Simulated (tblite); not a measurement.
# CH5BOSi (SMILES CB1O[SiH2]1) at IPEA1-xTB

What is the energy change on altering one bond length of CH5BOSi at IPEA1-xTB? Input form: a Python script.

The results are computed with tblite 0.8.0.

32 further runs of the same task are left out: 32 set aside as unsound or not needed.

## (1) The structure to begin with

CH5BOSi has 9 atoms, charge 0, and is taken as a singlet. As SMILES, `CB1O[SiH2]1`. The shape is that of a GFN2-xTB optimisation.

Bond lengths: C1–B2 1.567 Å, B2–O3 1.323 Å, B2–Si4 1.888 Å, O3–Si4 1.798 Å, C1–H5 1.088 Å, C1–H6 1.089 Å, C1–H7 1.087 Å, Si4–H8 1.459 Å, Si4–H9 1.459 Å. Some angles: C1–B2–O3 135.6°, C1–B2–Si4 159.0°, O3–B2–Si4 65.4°, B2–O3–Si4 72.6°, B2–Si4–O3 42.0°, B2–C1–H5 111.5°, B2–C1–H6 109.6°, B2–C1–H7 113.1°, B2–Si4–H8 121.5°, B2–Si4–H9 121.6°.

## (2) Energy and forces at IPEA1-xTB

File calc.py:

```python
# IPEA1-xTB energy and gradient
import json
import numpy as np
from tblite.interface import Calculator

symbols = ["C", "B", "O", "Si", "H", "H", "H", "H", "H"]
numbers = np.array([6, 5, 8, 14, 1, 1, 1, 1, 1])
positions = np.array([  # bohr
    [-1.043979, 1.696785, -2.325119],
    [0.155222, 0.079520, -0.152671],
    [2.474880, -0.377794, 0.661858],
    [0.335861, -2.058233, 2.697168],
    [0.247592, 1.901329, -3.912640],
    [-1.453880, 3.590291, -1.630512],
    [-2.809796, 0.916366, -3.029023],
    [1.178131, -4.675712, 2.485009],
    [0.915950, -1.072533, 5.205950],
])

tb = Calculator("IPEA1-xTB", numbers, positions, charge=0, uhf=0)
tb.set("accuracy", 0.1)
tb.add("spin-polarization", 1.0)
sp = tb.singlepoint()

print(f"E(total): {sp.get('energy') * 2625.4996:.8f} kJ/mol")
eps = np.atleast_2d(sp.get("orbital-energies")) * 27.211386
occ = np.atleast_2d(sp.get("orbital-occupations"))
filled = occ.sum(axis=0) if eps.shape[0] == 1 else occ[0]
homo = np.nonzero(filled > 0.5)[0].max()
print("  MO   occupation   energy/eV")
for i in range(max(0, homo - 4), min(eps.shape[1], homo + 5)):
    print(f"{i + 1:4d} {filled[i]:10.4f} {eps[0, i]:12.4f}")
mu = sp.get("dipole") * 2.541746
print(f"Dipole moment: {np.linalg.norm(mu):.4f} D, components " + " ".join(f"{c:.4f}" for c in mu))
q = sp.get("charges")
g = sp.get("gradient")
print("atom     charge      dE/dx        dE/dy        dE/dz   (Eh/bohr)")
for i, s in enumerate(symbols):
    print(f"{s:<2}{i + 1:<3} {q[i]:9.4f} {g[i, 0]:12.7f} {g[i, 1]:12.7f} {g[i, 2]:12.7f}")
print(f"gradient norm {np.linalg.norm(g):.6f} Eh/bohr")
out = {k: np.asarray(sp.get(k)).tolist() for k in ("energy", "gradient", "charges", "dipole", "orbital-energies", "orbital-occupations")}
out.update(symbols=symbols, positions=(positions * 0.529177210903).tolist())
json.dump(out, open("results.json", "w"))
```

The run is started by

```console
$ python calc.py
```

Output:

```text
------------------------------------------------------------
  cycle        total energy    energy error   density error
------------------------------------------------------------
      1     -13.27185267261  -1.3457517E+01   3.6453371E-01
      2     -13.37022665508  -9.8373982E-02   2.2324665E-01
      3     -13.35273479685   1.7491858E-02   1.4736705E-01
      4     -13.47365692936  -1.2092213E-01   1.2845286E-02
      5     -13.47443078612  -7.7385676E-04   6.5787498E-03
      6     -13.47455694513  -1.2615901E-04   2.9497807E-03
      7     -13.47457518994  -1.8244809E-05   9.3055567E-04
      8     -13.47457864699  -3.4570550E-06   2.0993689E-04
      9     -13.47457879347  -1.4648020E-07   5.8988898E-05
     10     -13.47457880305  -9.5810009E-09   7.8115571E-06
     11     -13.47457880327  -2.1987390E-10   3.9974922E-06
     12     -13.47457880338  -1.0670398E-10   1.2443530E-06
------------------------------------------------------------

 total:                                   0.016 sec
E(total): -35377.50125844 kJ/mol
  MO   occupation   energy/eV
   7     1.0000     -14.9432
   8     1.0000     -14.7727
   9     1.0000     -14.2444
  10     1.0000     -13.1614
  11     1.0000     -11.2811
  12     0.0000      -7.2092
  13     0.0000      -6.9899
  14     0.0000      -6.0554
  15     0.0000      -5.6819
Dipole moment: 1.7011 D, components -1.5679 0.4307 -0.4997
atom     charge      dE/dx        dE/dy        dE/dz   (Eh/bohr)
C 1     -0.0929   -0.0071149    0.0013199    0.0009280
B 2      0.0288    0.0151057   -0.0156449    0.0216215
O 3     -0.2329    0.0061826    0.0071312   -0.0090074
Si4      0.2020   -0.0241154    0.0166115   -0.0239779
H 5      0.0583   -0.0031730   -0.0020050    0.0070002
H 6      0.0657    0.0021787   -0.0068772   -0.0015650
H 7      0.0507    0.0048425    0.0009047    0.0027447
H 8     -0.0397    0.0038899   -0.0112864   -0.0068099
H 9     -0.0399    0.0022039    0.0098462    0.0090658
gradient norm 0.055844 Eh/bohr
```

It took 0.27 s on 1 thread of Intel Xeon at 2.70GHz, shared host.

## (3) The distorted shape

File script.py:

```python
import json
import numpy as np
from tblite.interface import Calculator

symbols = ["C", "B", "O", "Si", "H", "H", "H", "H", "H"]
numbers = np.array([6, 5, 8, 14, 1, 1, 1, 1, 1])
positions = np.array([  # bohr
    [-0.161095, 2.086983, -1.973176],
    [1.038106, 0.469718, 0.199272],
    [3.357764, 0.012404, 1.013800],
    [1.218745, -1.668035, 3.049111],
    [1.130476, 2.291527, -3.560698],
    [-0.570996, 3.980489, -1.278570],
    [-2.809796, 0.916366, -3.029023],
    [2.061015, -4.285513, 2.836951],
    [1.798834, -0.682335, 5.557892],
])

tb = Calculator("IPEA1-xTB", numbers, positions, charge=0, uhf=0)
tb.set("accuracy", 0.1)
tb.add("spin-polarization", 1.0)
sp = tb.singlepoint()

print(f"Total energy: {sp.get('energy') * 27.211386:.8f} eV")
eps = np.atleast_2d(sp.get("orbital-energies")) * 27.211386
occ = np.atleast_2d(sp.get("orbital-occupations"))
filled = occ.sum(axis=0) if eps.shape[0] == 1 else occ[0]
homo = np.nonzero(filled > 0.5)[0].max()
print("  MO   occupation   energy/eV")
for i in range(max(0, homo - 4), min(eps.shape[1], homo + 5)):
    print(f"{i + 1:4d} {filled[i]:10.4f} {eps[0, i]:12.4f}")
mu = sp.get("dipole") * 2.541746
print(f"|mu|: {np.linalg.norm(mu):.4f} D, components " + " ".join(f"{c:.4f}" for c in mu))
q = sp.get("charges")
g = sp.get("gradient")
print("atom     charge      dE/dx        dE/dy        dE/dz   (Eh/bohr)")
for i, s in enumerate(symbols):
    print(f"{s:<2}{i + 1:<3} {q[i]:9.4f} {g[i, 0]:12.7f} {g[i, 1]:12.7f} {g[i, 2]:12.7f}")
print(f"gradient norm {np.linalg.norm(g):.6f} Eh/bohr")
out = {k: np.asarray(sp.get(k)).tolist() for k in ("energy", "gradient", "charges", "dipole", "orbital-energies", "orbital-occupations")}
out.update(symbols=symbols, positions=(positions * 0.529177210903).tolist())
json.dump(out, open("results.json", "w"))
```

The run is started by

```console
$ python script.py
```

Output:

```text
------------------------------------------------------------
  cycle        total energy    energy error   density error
------------------------------------------------------------
      1     -13.17952636156  -1.3340581E+01   3.5439690E-01
      2     -13.26868580765  -8.9159446E-02   2.1809103E-01
      3     -13.25421292040   1.4472887E-02   1.5162341E-01
      4     -13.37297984296  -1.1876692E-01   1.2492880E-02
      5     -13.37381409265  -8.3424969E-04   6.6298373E-03
      6     -13.37392200366  -1.0791100E-04   3.2347532E-03
      7     -13.37394734896  -2.5345309E-05   1.5341156E-03
      8     -13.37395777683  -1.0427861E-05   3.7500745E-04
      9     -13.37395831813  -5.4130273E-07   1.0812491E-04
     10     -13.37395834539  -2.7265319E-08   1.8188276E-05
     11     -13.37395834687  -1.4801866E-09   3.6896497E-06
     12     -13.37395834697  -9.1747054E-11   7.3176276E-07
------------------------------------------------------------

 total:                                   0.015 sec
Total energy: -363.92394293 eV
  MO   occupation   energy/eV
   7     1.0000     -15.0319
   8     1.0000     -14.6929
   9     1.0000     -13.4545
  10     1.0000     -13.1640
  11     1.0000     -11.2802
  12     0.0000      -7.3880
  13     0.0000      -7.0010
  14     0.0000      -6.4788
  15     0.0000      -5.6272
|mu|: 1.2683 D, components -1.0590 0.6282 -0.3039
atom     charge      dE/dx        dE/dy        dE/dz   (Eh/bohr)
C 1     -0.0651    0.0675749    0.0380098    0.0277927
B 2      0.0271    0.0296699   -0.0141120    0.0295978
O 3     -0.2310    0.0045925    0.0059195   -0.0074687
Si4      0.2028   -0.0235598    0.0163085   -0.0241805
H 5      0.0577    0.0084981    0.0025490    0.0097195
H 6      0.0637    0.0121971   -0.0002706    0.0037153
H 7      0.0247   -0.1047507   -0.0470122   -0.0412809
H 8     -0.0399    0.0038198   -0.0112842   -0.0068302
H 9     -0.0399    0.0019583    0.0098922    0.0089352
gradient norm 0.160778 Eh/bohr
```

Run time: 0.27 s. Hardware: 1 thread of Intel Xeon at 2.70GHz, shared host.

## (4) What came out

Level: IPEA1-xTB.

| quantity | value |
| --- | --- |
| first shape: total energy | -13.47458 Eh |
| first shape: dipole moment | 1.70 D |
| first shape: HOMO energy | -11.28 eV |
| first shape: LUMO energy | -7.21 eV |
| first shape: HOMO–LUMO gap | 4.07 eV |
| first shape: largest force on an atom | 1.946 eV/Å |
| distorted shape: total energy | -13.37396 Eh |
| distorted shape: dipole moment | 1.27 D |
| distorted shape: HOMO energy | -11.28 eV |
| distorted shape: LUMO energy | -7.39 eV |
| distorted shape: HOMO–LUMO gap | 3.89 eV |
| distorted shape: largest force on an atom | 6.274 eV/Å |
| energy change with the C1–H7 bond stretched from 1.087 to 1.631 Å | 2.738 eV |

With the C1–H7 bond stretched from 1.087 to 1.631 Å the energy rises by 2.74 eV (63 kcal/mol). The first shape isn't relaxed at this level, so the change isn't measured from a minimum. The largest force (first shape) is 1.95 eV/Å: the shape isn't a stationary point for this species at this level.
